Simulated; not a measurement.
# Cu3Sn: the cost of one run

Computed with an electronic-structure code (DFT PBE, scalar-relativistic, plane waves, PAW, unless a step's input says otherwise).

3 further runs of the same task are left out: 2 that didn't finish, 1 set aside as unsound or not needed.

### 1 The starting structure

It takes space group Fm-3m (No. 225, cubic). The conventional cell has a = 6.166 Å, b = 6.166 Å, c = 6.166 Å, α = 90.00°, β = 90.00°, γ = 90.00°. Cu (site symmetry m-3m) has 8 Cu at 2.67 Å as nearest neighbours. Cu (site symmetry -43m) has 4 Sn at 2.67 Å and 4 Cu at 2.67 Å as nearest neighbours. Around Sn (site symmetry m-3m) lie 8 Cu at 2.67 Å.

Structure file:

```cif
data_structure
_symmetry_space_group_name_H-M 'P 1'
_symmetry_Int_Tables_number 1
_cell_length_a 4.3601
_cell_length_b 4.3601
_cell_length_c 4.3601
_cell_angle_alpha 60.000
_cell_angle_beta 60.000
_cell_angle_gamma 60.000
_cell_volume 58.61
loop_
_atom_site_label
_atom_site_type_symbol
_atom_site_fract_x
_atom_site_fract_y
_atom_site_fract_z
_atom_site_occupancy
Cu1 Cu 0.50000 0.50000 0.50000 1
Cu2 Cu 0.75000 0.75000 0.75000 1
Cu3 Cu 0.25000 0.25000 0.25000 1
Sn1 Sn 0.00000 0.00000 0.00000 1
```

It goes back to an entry of the Materials Project, which need not be the stable form.

It is the result of an earlier relaxation at this level (volume 14.65 Å³/atom; gap on the mesh: none (metal)).

### 2 A stricter relaxation, with the smearing for a metal

The response runs start from a cell at rest, found with their own mesh and filling of the bands.

The input, input.yaml:

```yaml
crystal:
  lattice:
    - [0.0, 3.083025, 3.083025]
    - [3.083025, 0.0, 3.083025]
    - [3.083025, 3.083025, 0.0]
  atoms:
    - { symbol: Cu, position: [0.5, 0.5, 0.5] }
    - { symbol: Cu, position: [0.75, 0.75, 0.75] }
    - { symbol: Cu, position: [0.25, 0.25, 0.25] }
    - { symbol: Sn, position: [0.0, 0.0, 0.0] }
basis:
  ecutwfc: 420
kpoints:
  mp_grid: { grid: [12, 12, 12] }
hamiltonian:
  xc: pbe
scf:
  occupations: { method: fermi_dirac, width: 0.15 }
output:
  forces: true
  stress: true
  eigenvalues: true
relax:
  adjacent_minimum: "off"
  f_tol: 0.001
  max_steps: 60
  cell: { stress_tol: 0.01 }
```

On the command line:

```bash
dft run input.yaml --threads 1 --pin off --max-ram 3072MiB --backend cpu --events-out ev --progress --plain --runs-dir out
```

What time and memory should one allow on 1 thread of Arm Neoverse V1, shared host?

About 30 s, with a peak of 0.43 GiB.
